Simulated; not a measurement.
# BaTe: a single-point run

Aim: a sound single-point run of BaTe. The structure is shown as the input types it. The cell is built on a prototype (CsCl type) and needn't be the phase found in nature.

Method: density functional or hybrid calculation with the settings of its input, plane waves (as first typed).

## (1) The structure to begin with

The structure is cubic, space group Pm-3m (No. 221). The conventional cell has a = 4.245 Å, b = 4.245 Å, c = 4.245 Å, α = 90.00°, β = 90.00°, γ = 90.00°. Ba (site symmetry m-3m) has 8 Te at 3.68 Å as nearest neighbours. Te (site symmetry m-3m) is surrounded by 8 Ba at 3.68 Å.

As a file:

```
Ba Te
1.0
     4.24482    0.00000    0.00000
     0.00000    4.24482    0.00000
     0.00000    0.00000    4.24482
Ba Te
1 1
Cartesian
  0.0000 0.0000 0.0000
  2.1224 2.1224 2.1224
```

## (2) Input and run

File input.yaml:

```yaml
crystal:
  lattice:
    - [4.2448181589, 0.0, 0.0]
    - [0.0, 4.2448181589, 0.0]
    - [0.0, 0.0, 4.2448181589]
  atoms:
    - { symbol: Ba, position: [0.0, 0.0, 0.0] }
    - { symbol: Te, position: [0.5, 0.5, 0.5] }
kpoints:
  mp_grid: { grid: [2, 4, 6] }
hamiltonian:
  xc: pbe
scf:
  occupations: { method: fixed }
  n_extra_bands: 4
output:
  forces: true
  stress: true
  eigenvalues: true
```

Launch:

```console
$ dft run input.yaml --threads 4 --pin off --max-ram 3686MiB --backend cpu --events-out ev --progress --plain --runs-dir out
```

**Question.** How will this run end, and is anything wrong with its input?

The program finished normally, with warnings (symmetry narrowed by mesh). Its log warns: «crystal.symmetry: narrowed to the stabiliser of the k-point mesh — unitary ops 48 → 8; excluded 40 operations that carry a point of the 2×4×6 mesh (shift [0, 0 ...»

Look at the input: kpoints.mp_grid.grid is [2, 4, 6]. Unequal divisions along equivalent axes break the crystal's symmetry in the sampling.

Run again and compare: set kpoints.mp_grid.grid to [4, 4, 4].

Run time: the run behind this (2 atoms in its input) needed 2 s of wall time on 4 threads (processor not recorded). The program was a development build.
